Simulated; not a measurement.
**La started on a Hf site and an O vacancy in orthorhombic Pca2_1 HfO2, 95 atoms, charge 0**

How does the host give way around this defect, and what happens to the levels at the gap? The levels of theory are PBEsol, HSE06 and r²SCAN.

Method: density functional theory, PAW datasets, plane waves.

1 further run of the same task is left out (set aside as unsound or not needed). Runs told in other sessions of the task aren't counted.

## (1) The starting cell

95 atoms (31 Hf, 1 La, 63 O); a = 10.457 Å, b = 10.035 Å, c = 10.083 Å, α = 90.00°, β = 90.00°, γ = 90.00°. All atoms were shaken off their sites by about 0.02 Å along each axis; atoms next to an added one may be pushed further to make room. Defect site 1: (0.516, 0.634, 0.624). Defect site 2: (0.434, 0.464, 0.555). Starting moments add up to 1 μB.

Steps to follow: (2) PBEsol relaxation at the single k point (¼, ¼, ¼), on 1 × NVIDIA GB200 with 8 threads of Arm Neoverse-V2; (3) HSE06 single point at the single k point (¼, ¼, ¼), on 1 × NVIDIA GB200 with 8 threads of Arm Neoverse-V2; (4) r²SCAN single point at the single k point (¼, ¼, ¼), on 1 × NVIDIA GB200 with 8 threads of Arm Neoverse-V2.

## (2) PBEsol relaxation in the fixed cell

Input file in.yaml:

```yaml
crystal:
  lattice:
    - [10.456577, 0.000000, 0.000000]
    - [0.000000, 10.034553, 0.000000]
    - [0.000000, 0.000000, 10.083143]
  atoms:
    - { symbol: Hf, position: [0.015755, 0.131583, 0.124922] }
    - { symbol: Hf, position: [0.014198, 0.132906, 0.621516] }
    - { symbol: Hf, position: [0.017075, 0.634471, 0.122481] }
    - { symbol: Hf, position: [0.013702, 0.640189, 0.627853] }
    - { symbol: Hf, position: [0.515295, 0.132427, 0.122999] }
    - { symbol: Hf, position: [0.515301, 0.136067, 0.621622] }
    - { symbol: Hf, position: [0.514995, 0.630681, 0.125529] }
    - { symbol: Hf, position: [0.482992, 0.367702, 0.371901], spin: 0.1 }
    - { symbol: Hf, position: [0.482116, 0.367431, 0.872557] }
    - { symbol: Hf, position: [0.483900, 0.867468, 0.369253] }
    - { symbol: Hf, position: [0.485775, 0.866940, 0.875322] }
    - { symbol: Hf, position: [0.985192, 0.367535, 0.377595] }
    - { symbol: Hf, position: [0.984991, 0.363176, 0.873265] }
    - { symbol: Hf, position: [0.983445, 0.866886, 0.373527] }
    - { symbol: Hf, position: [0.982891, 0.867365, 0.874806] }
    - { symbol: Hf, position: [0.267470, 0.368157, 0.124246] }
    - { symbol: Hf, position: [0.269513, 0.365974, 0.627714], spin: 0.1 }
    - { symbol: Hf, position: [0.269676, 0.863096, 0.125249] }
    - { symbol: Hf, position: [0.264579, 0.867215, 0.623330] }
    - { symbol: Hf, position: [0.767904, 0.365851, 0.122649] }
    - { symbol: Hf, position: [0.763389, 0.365533, 0.621914] }
    - { symbol: Hf, position: [0.769097, 0.868847, 0.123771] }
    - { symbol: Hf, position: [0.765530, 0.863953, 0.621067] }
    - { symbol: Hf, position: [0.233118, 0.131902, 0.369391] }
    - { symbol: Hf, position: [0.230877, 0.137587, 0.872093] }
    - { symbol: Hf, position: [0.230751, 0.632106, 0.372586] }
    - { symbol: Hf, position: [0.231775, 0.633167, 0.872887] }
    - { symbol: Hf, position: [0.733929, 0.131226, 0.377246] }
    - { symbol: Hf, position: [0.735604, 0.132240, 0.871559] }
    - { symbol: Hf, position: [0.731000, 0.629569, 0.372528] }
    - { symbol: Hf, position: [0.737432, 0.633778, 0.871651] }
    - { symbol: La, position: [0.517994, 0.630819, 0.622116], spin: 0.1 }
    - { symbol: O, position: [0.185455, 0.037604, 0.054295] }
    - { symbol: O, position: [0.180238, 0.035658, 0.553375] }
    - { symbol: O, position: [0.181605, 0.534031, 0.052593] }
    - { symbol: O, position: [0.184437, 0.532787, 0.554939] }
    - { symbol: O, position: [0.683977, 0.038671, 0.051824] }
    - { symbol: O, position: [0.684160, 0.034305, 0.555065] }
    - { symbol: O, position: [0.682394, 0.535534, 0.056501] }
    - { symbol: O, position: [0.684992, 0.538157, 0.553496], spin: 0.1 }
    - { symbol: O, position: [0.316556, 0.461290, 0.303792] }
    - { symbol: O, position: [0.315791, 0.466928, 0.804303] }
    - { symbol: O, position: [0.314821, 0.964040, 0.305153] }
    - { symbol: O, position: [0.316217, 0.964772, 0.806296] }
    - { symbol: O, position: [0.816459, 0.463835, 0.303758] }
    - { symbol: O, position: [0.818590, 0.465647, 0.804289] }
    - { symbol: O, position: [0.815936, 0.962152, 0.305178] }
    - { symbol: O, position: [0.814663, 0.964705, 0.804861] }
    - { symbol: O, position: [0.436550, 0.465828, 0.056788] }
    - { symbol: O, position: [0.434432, 0.961243, 0.054224] }
    - { symbol: O, position: [0.435117, 0.962191, 0.553937] }
    - { symbol: O, position: [0.930073, 0.462478, 0.058475] }
    - { symbol: O, position: [0.934955, 0.466417, 0.553166] }
    - { symbol: O, position: [0.936053, 0.963836, 0.055113] }
    - { symbol: O, position: [0.933722, 0.965509, 0.557509] }
    - { symbol: O, position: [0.065872, 0.035676, 0.305007] }
    - { symbol: O, position: [0.064149, 0.033550, 0.805138] }
    - { symbol: O, position: [0.066731, 0.533059, 0.303460] }
    - { symbol: O, position: [0.062966, 0.536637, 0.805996] }
    - { symbol: O, position: [0.570333, 0.035669, 0.304115] }
    - { symbol: O, position: [0.565526, 0.036897, 0.805053] }
    - { symbol: O, position: [0.567651, 0.537626, 0.303278] }
    - { symbol: O, position: [0.566095, 0.537283, 0.805314], spin: 0.1 }
    - { symbol: O, position: [0.382053, 0.230578, 0.249929] }
    - { symbol: O, position: [0.383570, 0.229697, 0.750268] }
    - { symbol: O, position: [0.382962, 0.731358, 0.252842] }
    - { symbol: O, position: [0.380886, 0.733531, 0.747920], spin: 0.1 }
    - { symbol: O, position: [0.884552, 0.231478, 0.246867] }
    - { symbol: O, position: [0.887635, 0.230024, 0.744381] }
    - { symbol: O, position: [0.884458, 0.728054, 0.249905] }
    - { symbol: O, position: [0.882516, 0.727308, 0.750747] }
    - { symbol: O, position: [0.132101, 0.270446, 0.252316] }
    - { symbol: O, position: [0.132551, 0.267539, 0.751655] }
    - { symbol: O, position: [0.136079, 0.767362, 0.248603] }
    - { symbol: O, position: [0.131855, 0.769251, 0.750260] }
    - { symbol: O, position: [0.631747, 0.267728, 0.249423] }
    - { symbol: O, position: [0.631540, 0.271542, 0.751517] }
    - { symbol: O, position: [0.630449, 0.769543, 0.253501] }
    - { symbol: O, position: [0.636270, 0.768017, 0.751890], spin: 0.1 }
    - { symbol: O, position: [0.115500, 0.269676, 0.498408] }
    - { symbol: O, position: [0.118014, 0.272430, 0.000162] }
    - { symbol: O, position: [0.115850, 0.771726, 0.499701] }
    - { symbol: O, position: [0.113433, 0.770317, 0.998610] }
    - { symbol: O, position: [0.617760, 0.273034, 0.499647] }
    - { symbol: O, position: [0.614799, 0.271006, 0.001321] }
    - { symbol: O, position: [0.615476, 0.767614, 0.497620], spin: 0.1 }
    - { symbol: O, position: [0.617722, 0.770325, 0.998647] }
    - { symbol: O, position: [0.366727, 0.231923, 0.499730], spin: 0.1 }
    - { symbol: O, position: [0.365737, 0.232034, 0.003510] }
    - { symbol: O, position: [0.366280, 0.729543, 0.496924], spin: 0.1 }
    - { symbol: O, position: [0.367858, 0.728706, 0.998701] }
    - { symbol: O, position: [0.868745, 0.229745, 0.495919] }
    - { symbol: O, position: [0.869932, 0.229588, 0.999827] }
    - { symbol: O, position: [0.868572, 0.732430, 0.497736] }
    - { symbol: O, position: [0.868469, 0.730502, 0.995973] }
  symmetry: { detect: false }
kpoints:
  mp_grid: { grid: [1, 1, 1], shift: [0.25, 0.25, 0.25] }
hamiltonian:
  xc: pbesol
magnetization:
  spin_polarized: true
scf:
  occupations: { method: fermi_dirac, width: 0.01 }
relax:
  f_tol: 0.03
  max_steps: 80
  escape_saddle: false
  adjacent_minimum: "off"
output:
  forces: true
  eigenvalues: true
  populations: true
```

Run with:

```sh
$ dft run in.yaml --threads 8 --pin off --max-ram 118750MiB --runs-dir r --events-out ev --progress --plain --backend cuda --devices 0, --max-vram 170GiB
```

The log of this run was not kept. Its report gave:

```csv
item,value
plane waves,20751
k points,1
bands,718
electrons,1195
SCF iterations of the last step,6
free energy (eV),-525206.2083
E at zero smearing (eV),-525206.2083
Fermi energy (eV),18.076
magnetisation (μB),1.000
largest force (eV/Å),0.012 on atom 32
```

It took 13 s on 1 × NVIDIA GB200 with 8 threads of Arm Neoverse-V2, shared host; peak host memory 2.3 GiB.

Step by step:

| accepted step | energy change (eV) | largest force component (eV/Å) | SCF cycles |
| --- | --- | --- | --- |
| 1 | 0.000 | 4.256 | 12 |
| 2 | -2.869 | 0.673 | 7 |
| 3 | -3.299 | 0.307 | 7 |
| 4 | -3.345 | 0.223 | 8 |
| 5 | -3.349 | 0.077 | 5 |
| 6 | -3.350 | 0.009 | 6 |

Largest shifts, less the median shift:

```csv
atom,shift (Å),dx,dy,dz
O63,0.267,0.066,-0.063,0.251
La32,0.250,-0.177,-0.176,0.002
O42,0.211,0.129,0.068,-0.153
O90,0.181,-0.098,0.142,-0.054
O40,0.149,0.101,-0.097,-0.052
O36,0.145,0.138,0.043,-0.002
Hf17,0.141,-0.121,-0.068,-0.027
O67,0.136,-0.081,0.081,0.072
```

Neighbours of the placed atom La32, before and after:

| atom | before (Å) | after (Å) | own shift (Å) |
| --- | --- | --- | --- |
| O67 | 2.174 | 2.289 | 0.137 |
| O40 | 2.096 | 2.320 | 0.148 |
| O63 | 2.132 | 2.374 | 0.265 |
| O90 | 2.256 | 2.392 | 0.183 |
| O86 | 2.121 | 2.452 | 0.131 |
| O79 | 2.267 | 2.493 | 0.042 |
| O42 | 3.248 | 2.840 | 0.210 |
| O62 | 3.388 | 3.257 | 0.131 |

At the single k point (¼, ¼, ¼) the filled levels end at 17.558 eV and the empty ones begin at 18.595 eV, a spacing of 1.04 eV. This point lies off Γ, so the spacing can exceed the gap by much.

Where the spin sits (Löwdin, μB): Hf8 +0.28, La32 +0.26, Hf17 +0.20.

(Continued in part 2 of 2.)
